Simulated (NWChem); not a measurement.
**One shape, several levels: CH4F2OSi (SMILES C[Si](O)(F)F)**

Aim: a comparison of 3 runs (HF/STO-3G, HF/3-21G, B3LYP/6-31G*) of CH4F2OSi. 

The calculation is run with NWChem 7.3.0.

### 1 The system as given

CH4F2OSi: 9 atoms, total charge 0, spin state singlet. SMILES: `C[Si](O)(F)F`. The shape is that of a PBE0-D4/def2-TZVP optimisation. This is one conformer, not always the lowest.

Bond lengths: C1–Si2 1.831 Å, Si2–O3 1.621 Å, Si2–F4 1.590 Å, Si2–F5 1.590 Å, C1–H6 1.092 Å, C1–H7 1.092 Å, C1–H8 1.092 Å, O3–H9 0.958 Å. Some angles: C1–Si2–O3 109.9°, C1–Si2–F4 111.2°, C1–Si2–F5 111.2°, O3–Si2–F4 110.0°, O3–Si2–F5 110.0°, F4–Si2–F5 104.6°, Si2–C1–H6 110.5°, Si2–C1–H7 110.5°, Si2–C1–H8 110.6°, Si2–O3–H9 119.7°.

### 2 Energy and gradient at HF/STO-3G (run 1)

job.nw reads:

```
start job
title "CH4F2OSi hf"
memory total 2200 mb
charge 0

geometry units angstrom noautosym nocenter noautoz
   C     -1.189400     0.338900    -0.162200
   Si     0.580100    -0.130700    -0.192500
   O      1.083400    -0.479900     1.308000
   F      0.827400    -1.374000    -1.151900
   F      1.471900     1.032700    -0.807900
   H     -1.795500    -0.480100     0.229600
   H     -1.342100     1.213300     0.473300
   H     -1.540100     0.577500    -1.168100
   H      1.992700    -0.743900     1.454700
end

basis spherical bse
   * library STO-3G
end

scf
   thresh 1e-08
   maxiter 80
   print medium
end

task scf gradient
```

Command:

```sh
$ nwchem job.nw > job.out
```

The log of the run:

```text
[...]
  functions       =    33
[...]
  wavefunction    = RHF
[...]
         Total SCF energy =   -595.339292725915
      One-electron energy =  -1357.399420073542
      Two-electron energy =    498.570951709797
 Nuclear repulsion energy =    263.489175637830
        Time for solution =      2.4s
[...]
                         RHF ENERGY GRADIENTS
    atom               coordinates                        gradient
                 x          y          z           x          y          z
   1 C      -2.247640   0.640428  -0.306514    0.010574  -0.002332  -0.003628
   2 Si      1.096230  -0.246987  -0.363772   -0.005506  -0.000017   0.010086
   3 O       2.047329  -0.906880   2.471762    0.028294  -0.004686  -0.020089
   4 F       1.563559  -2.596484  -2.176775   -0.001595   0.007378   0.003636
   5 F       2.781488   1.951520  -1.526710   -0.005248  -0.006279   0.001673
   6 H      -3.393003  -0.907257   0.433881   -0.002899  -0.008307   0.003589
   7 H      -2.536201   2.292805   0.894407    0.001281   0.007418   0.005881
   8 H      -2.910367   1.091317  -2.207389   -0.001232   0.001633  -0.009095
   9 H       3.765657  -1.405767   2.748984   -0.023669   0.005191   0.007947
[...]
```

It took 4.5 s on 1 thread of Intel Xeon Platinum 8259CL at 2.50GHz (Skylake/Cascade Lake), shared host; peak memory 0.1 GiB.

### 3 Energy and gradient at HF/3-21G (run 2)

run.py reads:

```python
from ase import Atoms
from ase.calculators.nwchem import NWChem

molecule = Atoms(['C', 'Si', 'O', 'F', 'F', 'H', 'H', 'H', 'H'], positions=[
    [-1.189400, 0.338900, -0.162200],
    [0.580100, -0.130700, -0.192500],
    [1.083400, -0.479900, 1.308000],
    [0.827400, -1.374000, -1.151900],
    [1.471900, 1.032700, -0.807900],
    [-1.795500, -0.480100, 0.229600],
    [-1.342100, 1.213300, 0.473300],
    [-1.540100, 0.577500, -1.168100],
    [1.992700, -0.743900, 1.454700],
])

calc = NWChem(
    label='m1',
    theory='scf',
    memory='2200 mb',
    basis='3-21G',
    basispar='spherical bse',
    scf={'nopen': '0', 'rhf': None, 'thresh': '1e-08', 'maxiter': '80', 'print': 'low'},
)
molecule.calc = calc

forces = molecule.get_forces()
e = molecule.get_potential_energy()
print(f"E = {e:.6f} eV")
print("forces (eV/A):")
for s, f in zip(molecule.symbols, forces):
    print(f"{s:2s} {f[0]:10.5f} {f[1]:10.5f} {f[2]:10.5f}")
```

Command:

```sh
$ export ASE_NWCHEM_COMMAND="nwchem PREFIX.nwi > PREFIX.nwo"
$ python run.py
```

The log of the run:

```text
E = -16322.643214 eV
forces (eV/A):
C    -0.56029    0.16105   -0.07158
Si   -1.47041    0.37101    0.17334
O     0.72968   -0.23001    0.24379
F     0.37466   -0.82208   -0.61105
F     0.77082    0.65825   -0.39857
H     0.07071    0.26909   -0.10166
H    -0.06227   -0.23315   -0.17530
H    -0.05492   -0.02715    0.29197
H     0.20214   -0.14702    0.64905
```

The calculator wrote m1.nwi:

```
title "m1"

permanent_dir m1

scratch_dir m1

start m1

geometry units angstrom nocenter noautosym noautoz
  C  -1.1894000000000000e+00 3.3889999999999998e-01 -1.6220000000000001e-01
  Si 5.8009999999999995e-01 -1.3070000000000001e-01 -1.9250000000000000e-01
  O  1.0833999999999999e+00 -4.7989999999999999e-01 1.3080000000000001e+00
  F  8.2740000000000002e-01 -1.3740000000000001e+00 -1.1518999999999999e+00
  F  1.4719000000000000e+00 1.0327000000000000e+00 -8.0789999999999995e-01
  H  -1.7955000000000001e+00 -4.8010000000000003e-01 2.2960000000000000e-01
  H  -1.3421000000000001e+00 1.2133000000000000e+00 4.7330000000000000e-01
  H  -1.5401000000000000e+00 5.7750000000000001e-01 -1.1680999999999999e+00
  H  1.9926999999999999e+00 -7.4390000000000001e-01 1.4547000000000001e+00
end

memory 2200 mb

basis spherical bse noprint
   * library 3-21G
end

scf
  nopen 0
  rhf
  thresh 1e-08
  maxiter 80
  print low
end

task scf gradient
```

m1.nwo:

```text
Northwest Computational Chemistry Package (NWChem) 7.3.0
             --------------------------------------------------------

           Job information
           ---------------

    nwchem branch   = 7.3.0
    use scalapack   = T
    input           = m1.nwi
    prefix          = m1.
    data base       = m1/m1.db
    status          = startup
    nproc           =        1

           Memory information
           ------------------

[... 5 lines left out ...]
    hardfail = no
[... 113 lines left out ...]
       Final RHF  results
[... 3 lines left out ...]
      One-electron energy =  -1357.475590726980
[... 1 line left out ...]
 Nuclear repulsion energy =    263.489175637830
[... 3 lines left out ...]
                              NWChem Gradients Module
                              -----------------------

                         RHF ENERGY GRADIENTS

    atom               coordinates                        gradient
                 x          y          z           x          y          z
   1 C      -2.247640   0.640428  -0.306514    0.010896  -0.003132   0.001392
   2 Si      1.096230  -0.246987  -0.363772    0.028595  -0.007215  -0.003371
   3 O       2.047329  -0.906880   2.471762   -0.014190   0.004473  -0.004741
[... 5 lines of this table left out ...]
   9 H       3.765657  -1.405767   2.748984   -0.003931   0.002859  -0.012622

 Task  times  cpu:        4.8s     wall:        4.8s
 Total times  cpu:        4.9s     wall:        4.9s
```

Wall time 6.3 s (1 thread of Intel Xeon Platinum 8259CL at 2.50GHz (Skylake/Cascade Lake), shared host); peak memory 0.099 GiB.

### 4 Energy and gradient at B3LYP/6-31G(d) (Cartesian functions) (run 3)

ch4f2osi.nw reads:

```
start ch4f2osi
title "CH4F2OSi"
memory stack 880 mb heap 220 mb global 1100 mb
charge 0
geometry noautosym nocenter noautoz
  C     -1.189400     0.338900    -0.162200
  Si     0.580100    -0.130700    -0.192500
  O      1.083400    -0.479900     1.308000
  F      0.827400    -1.374000    -1.151900
  F      1.471900     1.032700    -0.807900
  H     -1.795500    -0.480100     0.229600
  H     -1.342100     1.213300     0.473300
  H     -1.540100     0.577500    -1.168100
  H      1.992700    -0.743900     1.454700
end
basis
  * library 6-31G*
end
dft
  xc b3lyp
  grid xfine
  convergence energy 1e-08
  iterations 100
  mulliken
  print low
end
task dft gradient
```

Command:

```sh
$ nwchem ch4f2osi.nw > ch4f2osi.out
```

The log of the run:

```text
[...]
 d= 0,ls=0.0,diis     1   -605.0033831021 -8.68D+02  1.67D-02  1.07D+00     6.2
[...]
 d= 0,ls=0.0,diis    10   -605.1029370470 -7.09D-10  1.39D-07  3.65D-10    52.1
         Total DFT energy =     -605.102937047047
      One electron energy =    -1362.468526223802
           Coulomb energy =      551.476194387879
    Exchange-Corr. energy =      -57.599780848955
 Nuclear repulsion energy =      263.489175637830
[...]
                         DFT ENERGY GRADIENTS
    atom               coordinates                        gradient
                 x          y          z           x          y          z
   1 C      -2.247640   0.640428  -0.306514    0.002725  -0.000673  -0.000514
   2 Si      1.096230  -0.246987  -0.363772    0.005070  -0.001487   0.000650
   3 O       2.047329  -0.906880   2.471762    0.004802   0.000455  -0.012151
   4 F       1.563559  -2.596484  -2.176775   -0.001754   0.010502   0.007930
   5 F       2.781488   1.951520  -1.526710   -0.007222  -0.009925   0.004998
   6 H      -3.393003  -0.907257   0.433881    0.001863   0.001039  -0.000692
   7 H      -2.536201   2.292805   0.894407    0.001142  -0.001563  -0.001042
   8 H      -2.910367   1.091317  -2.207389    0.001379  -0.000599   0.001581
   9 H       3.765657  -1.405767   2.748984   -0.008005   0.002250  -0.000760
 Task  times  cpu:       65.4s     wall:       65.4s
[...]
```

Wall time 66 s (1 thread of Intel Xeon Platinum 8259CL at 2.50GHz (Skylake/Cascade Lake), shared host); peak memory 0.15 GiB.

### 5 The series

```csv
run,level,Cartesian functions,iteration cap,energy (Eh),largest force (eV/Å),wall time
1,HF/STO-3G,no,80,-595.339293,1.801,4.5 s
2,HF/3-21G,no,80,-599.846079,1.526,6.3 s
3,B3LYP/6-31G* (Cartesian functions),yes,100,-605.102937,0.683,66 s
```

### 6 Results

| quantity | value |
| --- | --- |
| run 3: total energy | -605.10294 Eh |
| run 3: largest force on an atom | 0.683 eV/Å |

In words: In run 1 the basis is minimal, so the values are rough. All runs together took 77 s, the longest 66 s.
